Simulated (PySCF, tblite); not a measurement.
# C₅H₆BrGaS₂: geometry, infrared bands and NMR shifts

Wanted: the infrared bands and NMR shifts of C₅H₆BrGaS₂ (`Cc1ccsc1[S][GaH][Br]`), by calculation.

Computed with tblite 0.8.0 and PySCF 2.14.0, with density-fitted response routines of our own, on a single molecule in the gas phase. Atoms are numbered from 0 throughout.

### Step 1. The molecule as given

15 atoms, charge 0, multiplicity 1; geometry from: force field or distance geometry start.

Bonds of the start (Å): C0–C1 1.51, C1–C2 1.33, C2–C3 1.36, C3–S4 1.90, S4–C5 1.70, C5–S6 1.81, S6–Ga7 2.03, Ga7–Br8 2.67, C5–C1 1.37, C0–H9 1.11, C0–H10 1.12, C0–H11 1.09, C2–H12 1.12, C3–H13 1.10, Ga7–H14 1.68.

### Step 2. Geometry optimisation with GFN2-xTB

The job: settings as JSON, then the geometry in Å.

```
{"job": {"kind": "relax", "xc": "GFN2-xTB", "basis": "xTB"}, "charge": 0, "multiplicity": 1}
C     -0.833000     1.582100     0.289600
C     -0.938200     0.083500     0.189900
C     -2.063000    -0.574100    -0.090200
C     -1.986200    -1.928800    -0.144100
S     -0.179900    -2.366900     0.270400
C      0.159400    -0.711000     0.415100
S      1.828700    -0.140300     0.824800
Ga     3.307000     0.321300    -0.480600
Br     5.302800    -1.362600     0.084800
H      0.041300     1.873200     0.903900
H     -1.727400     1.953600     0.847500
H     -0.893200     2.043200    -0.700500
H     -3.036100    -0.055400    -0.282100
H     -2.822000    -2.613600    -0.363300
H      3.835500     1.903900    -0.251000
```

Started as:

```sh
OMP_NUM_THREADS=1 python probes_run.py task.json out
```

This one command runs all jobs of the session in turn.

The log of the run:

```text
step      E/eV     max force
  0    -694.78507    4.649
  1    -695.58980    2.259
  2    -695.94976    1.552
  3    -696.18895    1.272
  4    -696.25745    0.965
  5    -696.32092    0.982
  6    -696.35562    0.878
  7    -696.41872    0.629
  8    -696.45619    0.802
  9    -696.50299    0.836
 10    -696.53741    0.717
 11    -696.57320    0.519
 12    -696.59122    0.334
 13    -696.60551    0.322
 14    -696.61610    0.316
 15    -696.62442    0.264
 16    -696.63061    0.244
 17    -696.63560    0.249
 18    -696.64059    0.213
 19    -696.64581    0.255
 20    -696.65098    0.208
 21    -696.65655    0.199
 22    -696.66330    0.248
 23    -696.67110    0.250
 24    -696.67942    0.273
 25    -696.68881    0.253
 26    -696.70001    0.241
 27    -696.71154    0.244
 28    -696.72186    0.231
 29    -696.73063    0.268
 30    -696.73882    0.266
 31    -696.74849    0.338
 32    -696.76179    0.351
 33    -696.77694    0.329
 34    -696.79251    0.329
 35    -696.80538    0.364
 36    -696.81410    0.223
 37    -696.81984    0.195
 38    -696.82422    0.202
 39    -696.82967    0.159
 40    -696.83624    0.215
 41    -696.84498    0.212
 42    -696.85461    0.295
 43    -696.86477    0.292
 44    -696.87448    0.251
 45    -696.88322    0.229
 46    -696.88691    0.274
 47    -696.89271    0.276
 48    -696.89812    0.127
 49    -696.90224    0.126
 50    -696.90494    0.114
 51    -696.90678    0.093
 52    -696.90850    0.083
 53    -696.91000    0.074
 54    -696.91116    0.072
 55    -696.91202    0.067
 56    -696.91299    0.072
 57    -696.91423    0.066
 58    -696.91556    0.072
 59    -696.91675    0.075
 60    -696.91778    0.065
 61    -696.91877    0.075
 62    -696.91980    0.080
 63    -696.92068    0.068
 64    -696.92139    0.055
 65    -696.92201    0.050
 66    -696.92265    0.050
 67    -696.92326    0.051
 68    -696.92376    0.055
 69    -696.92425    0.054
 70    -696.92493    0.069
 71    -696.92602    0.107
 72    -696.92752    0.132
 73    -696.92916    0.124
 74    -696.93079    0.102
 75    -696.93263    0.105
 76    -696.93490    0.130
 77    -696.93770    0.140
 78    -696.94074    0.121
 79    -696.94361    0.152
 80    -696.94553    0.162
 81    -696.94750    0.215
 82    -696.95119    0.113
 83    -696.95458    0.091
 84    -696.95725    0.095
 85    -696.95869    0.125
 86    -696.96074    0.111
 87    -696.96443    0.120
 88    -696.96808    0.114
 89    -696.97024    0.090
 90    -696.97234    0.116
 91    -696.97541    0.116
 92    -696.97787    0.125
 93    -696.97988    0.077
 94    -696.98144    0.074
 95    -696.98234    0.054
 96    -696.98268    0.040
 97    -696.98297    0.034
 98    -696.98307    0.028
 99    -696.98317    0.021
100    -696.98328    0.029
101    -696.98345    0.044
102    -696.98370    0.059
103    -696.98411    0.074
104    -696.98476    0.078
105    -696.98576    0.094
106    -696.98703    0.123
107    -696.98878    0.150
108    -696.99136    0.160
109    -696.99482    0.160
110    -696.99848    0.127
111    -697.00063    0.163
112    -696.99859    0.212
113    -697.00277    0.083
114    -697.00323    0.083
115    -697.00399    0.046
116    -697.00446    0.035
117    -697.00469    0.031
118    -697.00489    0.029
119    -697.00499    0.023
120    -697.00506    0.024
121    -697.00513    0.025
122    -697.00519    0.019
123    -697.00522    0.017
124    -697.00526    0.016
125    -697.00530    0.016
126    -697.00533    0.014
127    -697.00539    0.017
128    -697.00547    0.021
129    -697.00557    0.017
130    -697.00567    0.018
131    -697.00578    0.025
132    -697.00591    0.030
133    -697.00611    0.037
134    -697.00646    0.053
135    -697.00676    0.108
136    -697.00756    0.086
137    -697.00846    0.082
138    -697.01072    0.140
139    -697.00832    0.293
140    -697.01168    0.039
141    -697.01200    0.081
142    -697.01218    0.053
143    -697.01239    0.036
144    -697.01255    0.026
145    -697.01279    0.030
146    -697.01300    0.033
147    -697.01330    0.042
148    -697.01377    0.047
149    -697.01422    0.096
150    -697.01515    0.060
151    -697.01587    0.061
152    -697.01643    0.034
153    -697.01658    0.055
154    -697.01675    0.028
155    -697.01687    0.022
156    -697.01695    0.024
157    -697.01704    0.025
158    -697.01710    0.020
159    -697.01717    0.018
160    -697.01724    0.018
161    -697.01733    0.027
162    -697.01743    0.024
163    -697.01759    0.019
164    -697.01789    0.029
165    -697.01811    0.038
166    -697.01858    0.039
167    -697.01855    0.096
168    -697.01878    0.064
169    -697.01907    0.034
170    -697.01916    0.025
171    -697.01921    0.016
172    -697.01923    0.010
```

Step by step: (not every step is listed)

```
step  energy from step 0 (eV)  largest force (eV/Å)
   0                   0.0000                4.6493
   1                  -0.8047                2.2595
   2                  -1.1647                1.5524
   3                  -1.4039                1.2720
   4                  -1.4724                0.9652
   5                  -1.5358                0.9815
   6                  -1.5706                0.8778
   7                  -1.6336                0.6288
   8                  -1.6711                0.8022
  23                  -1.8860                0.2498
  38                  -2.0391                0.2017
  53                  -2.1249                0.0738
  68                  -2.1387                0.0554
  83                  -2.1695                0.0906
  98                  -2.1980                0.0280
 113                  -2.2177                0.0826
 128                  -2.2204                0.0210
 143                  -2.2273                0.0362
 158                  -2.2320                0.0198
 167                  -2.2335                0.0958
 168                  -2.2337                0.0645
 169                  -2.2340                0.0344
 170                  -2.2341                0.0253
 171                  -2.2341                0.0157
 172                  -2.2342                0.0098
```

Distances of close pairs at the start and the end, largest changes first:

```
   bond  before (Å)  after (Å)  change (Å)
Ga7–Br8       2.672      2.286      -0.386
 S6–Ga7       2.025      2.240      +0.214
  C3–S4       1.904      1.717      -0.187
Ga7–H14       1.684      1.565      -0.119
  C1–C2       1.333      1.418      +0.085
  C5–S6       1.811      1.765      -0.046
 C2–H12       1.119      1.075      -0.044
  S4–C5       1.696      1.737      +0.040
```

The next job starts from the end point, and lists it.

### Step 3. Harmonic vibrations with GFN2-xTB

The job: settings as JSON, then the geometry in Å.

```
{"job": {"kind": "ir", "xc": "GFN2-xTB", "basis": "xTB"}, "charge": 0, "multiplicity": 1}
C     -0.282568     1.536066     0.326411
C     -0.653641     0.091703     0.246001
C     -1.795814    -0.407649    -0.429398
C     -1.937640    -1.752164    -0.325341
S     -0.679394    -2.474968     0.592639
C      0.057532    -0.921699     0.837490
S      1.511610    -0.761370     1.825648
Ga     2.674068     0.067661     0.099855
Br     4.617275     1.236011     0.391895
H      0.526408     1.783466    -0.383682
H      0.062578     1.791447     1.331408
H     -1.137683     2.159778     0.078504
H     -2.480811     0.224756    -0.965261
H     -2.708503    -2.373049    -0.735895
H      2.222170    -0.192000    -1.376290
```

The log of the run:

```text
mode    cm-1     km/mol
  1      14.9      1.78
  2      36.7      1.83
  3      66.1      5.37
  4      80.5      6.28
  5     128.0      1.02
  6     155.5      3.00
  7     200.4      0.94
  8     252.4      3.46
  9     286.5     11.37
 10     318.3      2.91
 11     369.1     46.51
 12     376.2     65.18
 13     427.4      1.76
 14     435.1     11.81
 15     501.9    333.21
 16     548.6      0.91
 17     578.1      2.39
 18     668.0      0.58
 19     747.3     13.00
 20     831.9      3.66
 21     836.1     17.76
 22     915.7     13.53
 23     975.1      4.22
 24    1018.7      1.86
 25    1020.8      8.15
 26    1095.5      0.82
 27    1193.3      4.69
 28    1374.5      0.24
 29    1388.8      4.16
 30    1435.9     15.31
 31    1451.5     13.87
 32    1464.0     18.75
 33    1542.7      7.54
 34    1577.9    361.70
 35    2816.3     70.03
 36    2969.6     12.52
 37    3043.9      6.92
 38    3130.0     12.51
 39    3167.8      2.44
```

Which atoms move in the most intense modes:

```
cm⁻¹  km/mol                               atoms
 369    46.5                            H14 75 %
 376    65.2         S6 47 %, Ga7 29 %, H14 12 %
 502   333.2                            H14 95 %
 836    17.8                    C3 59 %, S4 21 %
1436    15.3  C1 28 %, C3 25 %, C5 19 %, C2 19 %
1464    18.8         H11 49 %, H10 24 %, H9 18 %
1578   361.7                            H14 98 %
2816    70.0                             H9 93 %
```

### Step 4. Shielding tensors: PBE0/pcSseg-1

Settings changed since step 3:

```diff
@@ -1,2 +1,2 @@
-{"job": {"kind": "ir", "xc": "GFN2-xTB", "basis": "xTB"}, "charge": 0, "multiplicity": 1}
+{"job": {"kind": "nmr", "xc": "PBE0", "basis": "pcSseg-1"}, "charge": 0, "multiplicity": 1}
 C     -0.282568     1.536066     0.326411
```

Method: GIAO PBE0/pcSseg-1 NMR shielding, non-relativistic, gas phase.

The log of the run:

```text
coarse grid: 68112 points
cycle   1  E = -5487.8994481898  dE = -3.093e-01  |g| = 1.234e+00  |ddm| = 4.287e+00
cycle   2  E = -5487.7959198501  dE =  1.035e-01  |g| = 1.334e+00  |ddm| = 1.600e+00
cycle   3  E = -5488.0096638753  dE = -2.137e-01  |g| = 2.537e-01  |ddm| = 1.196e+00
cycle   4  E = -5488.0195422089  dE = -9.878e-03  |g| = 8.121e-02  |ddm| = 3.045e-01
cycle   5  E = -5488.0207600238  dE = -1.218e-03  |g| = 3.278e-02  |ddm| = 1.173e-01
cycle   6  E = -5488.0210288737  dE = -2.688e-04  |g| = 5.836e-03  |ddm| = 4.036e-02
cycle   7  E = -5488.0210363353  dE = -7.462e-06  |g| = 2.155e-03  |ddm| = 8.538e-03
final grid: 138128 points
cycle   8  E = -5488.0210379904  dE =  3.278e-06  |g| = 4.129e-03  |ddm| = 7.542e-03
cycle   9  E = -5488.0210238836  dE =  1.411e-05  |g| = 8.300e-03  |ddm| = 1.406e-02
cycle  10  E = -5488.0210425939  dE = -1.871e-05  |g| = 3.789e-04  |ddm| = 9.521e-03
cycle  11  E = -5488.0210426321  dE = -3.819e-08  |g| = 6.669e-05  |ddm| = 4.774e-04
cycle  12  E = -5488.0210426329  dE = -8.549e-10  |g| = 2.794e-05  |ddm| = 1.056e-04
converged SCF energy = -5488.0210426329

GIAO shielding tensors (ppm)
atom      isotropic    diamagn.    paramagn.     s11        s22        s33       span
  0 C      166.850     246.692     -79.843    155.932    165.614    179.003     23.071
  1 C       41.651     259.030    -217.379    -41.299     26.011    140.242    181.541
  2 C       53.023     250.155    -197.132    -24.292     45.641    137.719    162.011
  3 C       51.062     262.041    -210.979    -37.330     44.351    146.163    183.493
  4 S      238.540    1057.236    -818.697     70.909    286.920    357.791    286.882
  5 C       48.059     265.004    -216.944    -27.864     63.201    108.841    136.705
  6 S      484.597    1056.430    -571.833    364.862    434.056    654.874    290.011
  7 Ga    1257.107    2638.560   -1381.453   1163.969   1286.296   1321.057    157.088
  8 Br    2386.582    3124.893    -738.312   1873.036   2573.559   2713.149    840.113
  9 H       29.573      29.838      -0.264     23.128     30.769     34.823     11.695
 10 H       28.882      29.092      -0.210     24.270     29.576     32.800      8.530
 11 H       29.086      29.062       0.024     22.952     27.814     36.491     13.539
 12 H       24.608      31.914      -7.307     21.034     26.280     26.508      5.474
 13 H       24.559      30.669      -6.110     21.731     24.062     27.884      6.153
 14 H       25.338      27.380      -2.042     18.389     22.582     35.043     16.654
```

Wall time 37 s (1 thread of AMD EPYC 9B45, shared host); peak memory 1.1 GiB.

Shifts follow as δ = σ(reference) − σ, with reference shieldings (ppm) from runs at the same level and on the same kind of geometry: 1H TMS 31.72, 13C TMS 186.9, 33S CS2 504, 79Br HBr 2622. The references are single molecules in the gas phase. Atoms listed in one row are averaged.

```
       atoms                                         environment  σ (ppm)  δ (ppm)
          C1                         substituted aromatic carbon     41.7    145.3
          C5                      aromatic carbon bearing sulfur     48.1    138.9
          C3                 aromatic CH next to the ring sulfur     51.1    135.9
          C2                                         aromatic CH     53.0    133.9
          C0                   methyl carbon on an aromatic ring    166.8     20.1
         H13  hydrogen on an aromatic CH next to the ring sulfur    24.56     7.16
         H12                          hydrogen on an aromatic CH    24.61     7.11
         H14                    hydrogen on a Ga bonded to Br, S    25.34     6.38
H9, H10, H11     hydrogen on a methyl carbon on an aromatic ring    29.18     2.54
          S4                                aromatic ring sulfur      239      265
          S6                              sulfur bonded to C, Ga      485       19
         Ga7                               Ga bonded to Br, S, H     1257        –
         Br8                                bromine bonded to Ga     2387      235
```

Charges from the same density, by scheme (e):

```
atoms  Mulliken    IAO  Hirshfeld  ESP fit
   C0     -0.14  -0.42      -0.11    -0.35
   C1     -0.16  -0.02      -0.02     0.25
   C2     -0.01  -0.19      -0.07    -0.37
   C3     -0.24  -0.31      -0.08    -0.27
   S4      0.33   0.35       0.10     0.06
   C5     -0.55  -0.29      -0.07    -0.07
   S6     -0.13  -0.08      -0.09    -0.19
  Ga7      0.69   0.51       0.38     0.47
  Br8     -0.40  -0.24      -0.18    -0.21
```

Mayer bond orders: C0–C1 1.08, C1–C2 1.28, C2–C3 1.59, C3–S4 1.17, S4–C5 1.15, C5–S6 1.08, S6–Ga7 0.93, Ga7–Br8 0.93, C5–C1 1.45.

Ring of atoms C1, C2, C3, S4, C5: NICS(0) -11.3, NICS(1) -10.2, NICS(1)zz -23.2 ppm (means of both faces).

### Step 5. What came out

| quantity | value |
| --- | --- |
| strongest single infrared mode (GFN2-xTB) | 1578 cm⁻¹, 362 km/mol |
| zero-point energy (GFN2-xTB) | 56.4 kcal/mol |
| 13C shifts against TMS (PBE0/pcSseg-1) | 145.3, 138.9, 135.9, 133.9, 20.1 ppm |
| 1H shifts against TMS (PBE0/pcSseg-1, means over atoms taken as alike) | 7.16, 7.11, 6.38, 2.54 ppm |
| 33S shifts against CS2 (PBE0/pcSseg-1) | 265, 19 ppm |
| 79Br shifts against HBr (PBE0/pcSseg-1) | 235 ppm |
| shieldings of Ga (PBE0/pcSseg-1) | Ga7 1257.1 ppm |

What this shows: The optimisation took 172 steps and gained 2.234 eV; among the close pairs (by a distance rule), Ga7–Br8 changed most, from 2.672 to 2.286 Å. No mode is imaginary among the 39: a minimum at this level. The strongest single mode, at 1578 cm⁻¹, moves mainly H14. Unscaled tight-binding wavenumbers are off by several per cent, some by more. Its intensities can rank the bands wrongly. At PBE0/pcSseg-1: The widest tensor belongs to Br8: span 840 ppm, with a paramagnetic part of -738 ppm. NICS(1)zz of -23 ppm above the planar ring from C1 marks a diatropic (aromatic) ring current. Spin-orbit coupling is left out, which matters for shieldings and couplings at and beside the heavy atoms.
